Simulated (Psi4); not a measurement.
# HBr (hydrogen bromide): a first try and a second

Wanted: the energy of HBr (hydrogen bromide), QCISD/6-311G** (Cholesky decomposition).

The results are computed with Psi4 1.11.

5 further runs of the same task are left out: 4 for a known fault of the program, 1 that didn't finish.

## 1. The molecule

The species is HBr (2 atoms), meant as a singlet with charge 0. As SMILES, `Br`. Geometry: relaxed at GFN2-xTB.

Bond lengths: Br1–H2 1.401 Å.

## 2. The input as first written

File brh.json:

```json
{
  "schema_name": "qcschema_input",
  "schema_version": 1,
  "molecule": {
    "schema_name": "qcschema_molecule",
    "schema_version": 2,
    "symbols": ["Br", "H"],
    "geometry": [-1.12419807, 0.40619663, -0.56850521, -0.97301998, 0.40619663, -0.56850521],
    "molecular_charge": 0,
    "molecular_multiplicity": 1,
    "fix_symmetry": "c1"
  },
  "driver": "energy",
  "model": {
    "method": "qcisd",
    "basis": "6-311G**"
  },
  "keywords": {
    "scf_type": "cd"
  }
}
```

Launch:

```sh
$ psi4 --qcschema brh.json -n 1 --memory 1600MB
```

stdout:

```text
[...]
  Running in c1 symmetry.
[...]
  Nuclear repulsion =  231.515029724214600
[...]
  Multiplicity = 1
[...]
  Nalpha       = 18
  Nbeta        = 18
[...]
    Number of basis functions: 50
[...]
   @RHF iter   1: -2442.58223986887378    1.79056e+00   5.88817e-02 DIIS/ADIIS
[...]
   @RHF iter   9: -2443.24741616275651   -1.36424e-12   5.98920e-09 DIIS
[...]
    Orbital Energies [Eh]
    ---------------------
    Doubly Occupied:
       1A   -493.802078     2A    -68.858289     3A    -62.271714
       4A    -61.132730     5A    -61.132729     6A    -10.668617
       7A     -8.295627     8A     -8.125628     9A     -8.125602
      10A     -4.134065    11A     -3.969033    12A     -3.969029
      13A     -3.816453    14A     -3.816446    15A     -1.138751
      16A     -0.535722    17A     -0.515485    18A     -0.515472
[...]
  @RHF Final Energy: -2443.24741616275651
   => Energetics <=
    Nuclear Repulsion Energy =            231.5150297242145996
    One-Electron Energy =               -3739.8779527960405176
    Two-Electron Energy =                1065.1155069090696088
    Total Energy =                      -2443.2474161627565081
[...]
 Multipole Moments:
 ------------------------------------------------------------------------------------
     Multipole            Electronic (a.u.)      Nuclear  (a.u.)        Total (a.u.)
 ------------------------------------------------------------------------------------
 L = 1.  Multiply by 2.5417464519 to convert [e a0] to [Debye]
 Dipole X            :         -0.0000000            0.0000000           -0.0000000
 Dipole Y            :          0.0000000            0.0000000            0.0000000
 Dipole Z            :          0.0411421            0.0825523            0.1236944
 Magnitude           :                                                    0.1236944
[...]
      * MP2 total energy:                  -2443.718241774081
[...]
      * MP3 total energy:                  -2443.699375742346
[...]
      * QCISD total energy:                -2443.706340210998
[...]
```

The result, in JSON:

```text
{
 "driver": "energy",
 "model": {
  "method": "qcisd",
  "basis": "6-311G**"
 },
 "success": true,
 "return_result": -2443.706340210998,
 "properties": {
  "calcinfo_nbasis": 50,
  "calcinfo_nmo": 50,
  "calcinfo_nalpha": 18,
  "calcinfo_nbeta": 18,
  "calcinfo_natom": 2,
  "nuclear_repulsion_energy": 231.5150297242146,
  "return_energy": -2443.706340210998,
  "scf_one_electron_energy": -3739.8779527960405,
  "scf_two_electron_energy": 1065.1155069090696,
  "scf_dipole_moment": [-2.690790920096022e-13, 1.699246359841773e-13, 0.12369440725909225],
  "scf_total_energy": -2443.2474161627565,
  "scf_iterations": 9,
  "mp2_same_spin_correlation_energy": -0.14978958119331734,
  "mp2_opposite_spin_correlation_energy": -0.32103603013159754,
  "mp2_singles_energy": 0.0,
  "mp2_doubles_energy": -0.47082561132491485,
  "mp2_correlation_energy": -0.47082561132491485,
  "mp2_total_energy": -2443.7182417740814
 }
}
```

Wall time 3 s (1 thread of INTEL XEON PLATINUM 8581C at 2.30GHz (Emerald Rapids), shared host); peak memory 0.25 GiB.

## 3. What went wrong

The run finished; that doesn't make the result usable.

The fault: two atoms lie on top of or far too near each other. As the program read them, the closest atoms are 0.08 Å apart, against 1.40 Å in the sound input.

## 4. The mended input

File input.json:

```json
{
 "schema_name": "qcschema_input",
 "schema_version": 1,
 "molecule": {
  "schema_name": "qcschema_molecule",
  "schema_version": 2,
  "symbols": ["Br", "H"],
  "geometry": [-1.12419807, 0.40619663, -0.56850521, 1.12419807, -0.40619663, 0.56850521],
  "molecular_charge": 0,
  "molecular_multiplicity": 1,
  "fix_symmetry": "c1"
 },
 "driver": "energy",
 "model": {
  "method": "qcisd",
  "basis": "6-311G**"
 },
 "keywords": {
  "scf_type": "cd"
 }
}
```

Launch:

```sh
$ psi4 --qcschema input.json -n 1 --memory 1600MB
```

stdout:

```text
[...]
  Running in c1 symmetry.
[...]
  Nuclear repulsion =   13.221146475453573
[...]
  Multiplicity = 1
[...]
  Nalpha       = 18
  Nbeta        = 18
[...]
    Number of basis functions: 50
[...]
   @RHF iter   1: -2572.65759108170323   -1.55350e+00   3.43180e-02 ADIIS/DIIS
[...]
   @RHF iter  10: -2572.95488150167239   -1.81899e-12   2.45405e-09 DIIS
[...]
    Orbital Energies [Eh]
    ---------------------
    Doubly Occupied:
       1A   -490.036089     2A    -65.170396     3A    -58.530385
       4A    -58.528886     5A    -58.528885     6A     -9.850939
       7A     -7.464910     8A     -7.456551     9A     -7.456539
      10A     -3.204665    11A     -3.200176    12A     -3.200174
      13A     -3.190887    14A     -3.190885    15A     -1.036704
      16A     -0.586206    17A     -0.433915    18A     -0.433913
[...]
  @RHF Final Energy: -2572.95488150167239
   => Energetics <=
    Nuclear Repulsion Energy =             13.2211464754535726
    One-Electron Energy =               -3609.3498467502331550
    Two-Electron Energy =                1023.1738187731070866
    Total Energy =                      -2572.9548815016723893
[...]
 Multipole Moments:
 ------------------------------------------------------------------------------------
     Multipole            Electronic (a.u.)      Nuclear  (a.u.)        Total (a.u.)
 ------------------------------------------------------------------------------------
 L = 1.  Multiply by 2.5417464519 to convert [e a0] to [Debye]
 Dipole X            :          0.0000000           -0.0000000            0.0000000
 Dipole Y            :          0.0000000            0.0000000            0.0000000
 Dipole Z            :         -0.9961751            1.4455699            0.4493948
 Magnitude           :                                                    0.4493948
[...]
      * MP2 total energy:                  -2573.483650530686
[...]
      * MP3 total energy:                  -2573.452086378497
[...]
      * QCISD total energy:                -2573.465634706142
[...]
```

The result, in JSON:

```text
{
 "driver": "energy",
 "model": {
  "method": "qcisd",
  "basis": "6-311G**"
 },
 "success": true,
 "return_result": -2573.4656347061423,
 "properties": {
  "calcinfo_nbasis": 50,
  "calcinfo_nmo": 50,
  "calcinfo_nalpha": 18,
  "calcinfo_nbeta": 18,
  "calcinfo_natom": 2,
  "nuclear_repulsion_energy": 13.221146475453573,
  "return_energy": -2573.4656347061423,
  "scf_one_electron_energy": -3609.349846750233,
  "scf_two_electron_energy": 1023.1738187731071,
  "scf_dipole_moment": [3.501022418634413e-13, 1.22737864591415e-12, 0.44939484302713173],
  "scf_total_energy": -2572.9548815016724,
  "scf_iterations": 10,
  "mp2_same_spin_correlation_energy": -0.16674418681487316,
  "mp2_opposite_spin_correlation_energy": -0.3620248421990876,
  "mp2_singles_energy": 0.0,
  "mp2_doubles_energy": -0.5287690290139607,
  "mp2_correlation_energy": -0.5287690290139607,
  "mp2_total_energy": -2573.483650530686
 }
}
```

Wall time 2.7 s (1 thread of INTEL XEON PLATINUM 8581C at 2.30GHz (Emerald Rapids), shared host); peak memory 0.24 GiB.

## 5. Summary of results

At QCISD/6-311G** (Cholesky decomposition):

| quantity | value |
| --- | --- |
| total energy | -2573.46563 Eh |
| HOMO energy (Hartree–Fock orbitals) | -11.81 eV |
| LUMO energy (Hartree–Fock orbitals) | 3.06 eV |
| HOMO–LUMO gap (Hartree–Fock orbitals) | 14.87 eV |
| correlation energy | -510.8 mEh |
| T1 diagnostic | 0.003 |

**Reading.** The first attempt's energy was +3530.930 eV off this one.
